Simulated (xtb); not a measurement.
# GeSiH3F3 (SMILES F[Si](F)(F)[GeH3]): GFN2-xTB

Wanted: a structure relaxation of GeSiH3F3. 

Program for the calculation: xtb 6.7.1 later snapshot.

4 further runs of the same task are left out: 4 set aside as unsound or not needed.

### 1 The molecule

The species is GeSiH3F3 (8 atoms), meant as a singlet with charge 0. SMILES: `F[Si](F)(F)[GeH3]`. All atoms were displaced at random from a relaxed shape. The run starts from this shape.

Bond lengths: F1–Si2 1.551 Å, Si2–F3 1.614 Å, Si2–F4 1.522 Å, Si2–Ge5 2.259 Å, Ge5–H6 1.535 Å, Ge5–H7 1.611 Å, Ge5–H8 1.609 Å. Some angles: F1–Si2–F3 106.1°, F1–Si2–F4 108.6°, F1–Si2–Ge5 111.1°, F3–Si2–F4 105.3°, F3–Si2–Ge5 113.5°, F4–Si2–Ge5 111.9°, Si2–Ge5–H6 116.9°, Si2–Ge5–H7 110.8°, Si2–Ge5–H8 108.6°, H6–Ge5–H7 102.5°.

### 2 A geometry optimisation at GFN2-xTB

Input file xtb.inp:

```
$chrg 0
$spin 0
$end
```

Input file geom.xyz:

```xyz
8

F      1.76569000    -0.59858000     1.26000000
Si     0.57473000    -0.91998000     0.31936000
F     -0.35139000    -1.97577000     1.11566000
F      1.10306000    -1.67979000    -0.88934000
Ge    -0.51753000     0.96396000    -0.28138000
H     -1.18324000     1.76828000     0.84376000
H     -1.75987000     0.62168000    -1.24775000
H      0.45448000     1.84740000    -1.21110000
```

On the command line:

```sh
xtb geom.xyz --opt lax --input xtb.inp | tee run.log
```

The log of the run:

```text
* xtb version 6.7.1
[...]
          :  # basis functions                  35          :
[...]
          :  # electrons                        32          :
[...]
          :  Hamiltonian                  GFN2-xTB          :
[...]
          :  net charge                          0          :
          :  unpaired electrons                  0          :
[...]
   *** convergence criteria satisfied after 13 iterations ***
[...]
   *** GEOMETRY OPTIMIZATION CONVERGED AFTER 7 ITERATIONS ***
[...]
   *** convergence criteria satisfied after 3 iterations ***
[...]
         ::                     SUMMARY                     ::
         :::::::::::::::::::::::::::::::::::::::::::::::::::::
         :: total energy             -19.571361029337 Eh    ::
         :: gradient norm              0.002342684375 Eh/a0 ::
         :: HOMO-LUMO gap              6.335655570388 eV    ::
         ::.................................................::
         :: SCC energy               -19.642228126012 Eh    ::
         :: -> isotropic ES            0.047589938863 Eh    ::
         :: -> anisotropic ES         -0.000609084967 Eh    ::
         :: -> anisotropic XC         -0.001756743414 Eh    ::
         :: -> dispersion             -0.004554650768 Eh    ::
         :: repulsion energy           0.070867096675 Eh    ::
         :: add. restraining           0.000000000000 Eh    ::
         :: total charge              -0.000000000000 e     ::
         :::::::::::::::::::::::::::::::::::::::::::::::::::::
[...]
        16        2.0000           -0.4491013             -12.2207 (HOMO)
        17                         -0.2162702              -5.8850 (LUMO)
[...]
     #   Z          covCN         q      C6AA      α(0)
     1   9          0.705    -0.239    11.652     4.031
     2  14          3.061     0.675   155.506    27.029
     3   9          0.705    -0.239    11.654     4.031
     4   9          0.705    -0.239    11.660     4.032
     5  32          3.765     0.032   171.192    23.485
     6   1          0.940     0.003     3.005     2.710
     7   1          0.940     0.003     3.011     2.713
     8   1          0.940     0.003     2.996     2.706
[...]
     #   Z sym  total        # sym  WBO       # sym  WBO       # sym  WBO
 ---------------------------------------------------------------------------
     1   9      1.239 --     2      1.127
     2  14      4.240 --     3      1.127     1      1.127     4      1.125
                             5      0.734
     3   9      1.238 --     2      1.127
     4   9      1.238 --     2      1.125
     5  32      3.491 --     7      0.886     6      0.886     8      0.885
                             2      0.734
     6   1      1.000 --     5      0.886
     7   1      1.000 --     5      0.886
     8   1      1.000 --     5      0.885
 ---------------------------------------------------------------------------
[...]
molecular dipole:
                 x           y           z       tot (Debye)
 q only:       -0.515       0.899      -0.322
   full:       -0.414       0.750      -0.270       2.283
molecular quadrupole (traceless):
[...]
          | TOTAL ENERGY              -19.571361029337 Eh   |
          | GRADIENT NORM               0.002342684375 Eh/α |
          | HOMO-LUMO GAP               6.335655570388 eV   |
           -------------------------------------------------
[...]
```

Standard error:

```text
normal termination of xtb
```

Run time: 0.062 s. Hardware: 1 thread of Arm Neoverse V1, shared host.

Steps, from the record of the run:

```tsv
step	energy from the first frame kept (eV)
0	0.0000
1	-0.2687
2	-0.3053
3	-0.3467
4	-0.3499
5	-0.3512
6	-0.3518
```

After the run. Bond lengths: F1–Si2 1.586 Å, Si2–F3 1.585 Å, Si2–F4 1.588 Å, Si2–Ge5 2.290 Å, Ge5–H6 1.490 Å, Ge5–H7 1.491 Å, Ge5–H8 1.491 Å. Some angles: F1–Si2–F3 103.3°, F1–Si2–F4 104.8°, F1–Si2–Ge5 114.6°, F3–Si2–F4 103.2°, F3–Si2–Ge5 114.9°, F4–Si2–Ge5 114.7°, Si2–Ge5–H6 111.9°, Si2–Ge5–H7 111.8°, Si2–Ge5–H8 112.4°, H6–Ge5–H7 106.7°.

### 3 What came out

At GFN2-xTB:

| quantity | value |
| --- | --- |
| total energy at the end | -19.57136 Eh |
| dipole moment | 2.28 D |
| HOMO energy | -12.22 eV |
| LUMO energy | -5.88 eV |
| HOMO–LUMO gap | 6.34 eV |
| dispersion energy | -11.96 kJ/mol |
| mean polarisability (D4 model) | 70.7 bohr³ |

In words: At the final geometry: Bond lengths: F1–Si2 1.586 Å, Si2–F3 1.585 Å, Si2–F4 1.588 Å, Si2–Ge5 2.290 Å, Ge5–H6 1.490 Å, Ge5–H7 1.491 Å, Ge5–H8 1.491 Å. Some angles: F1–Si2–F3 103.3°, F1–Si2–F4 104.8°, F1–Si2–Ge5 114.6°, F3–Si2–F4 103.2°, F3–Si2–Ge5 114.9°, F4–Si2–Ge5 114.7°, Si2–Ge5–H6 111.9°, Si2–Ge5–H7 111.8°, Si2–Ge5–H8 112.4°, H6–Ge5–H7 106.7°. The optimisation took 7 steps and changed the energy by -0.352 eV. Mulliken charges run from -0.24 on F4 to +0.68 on Si2.
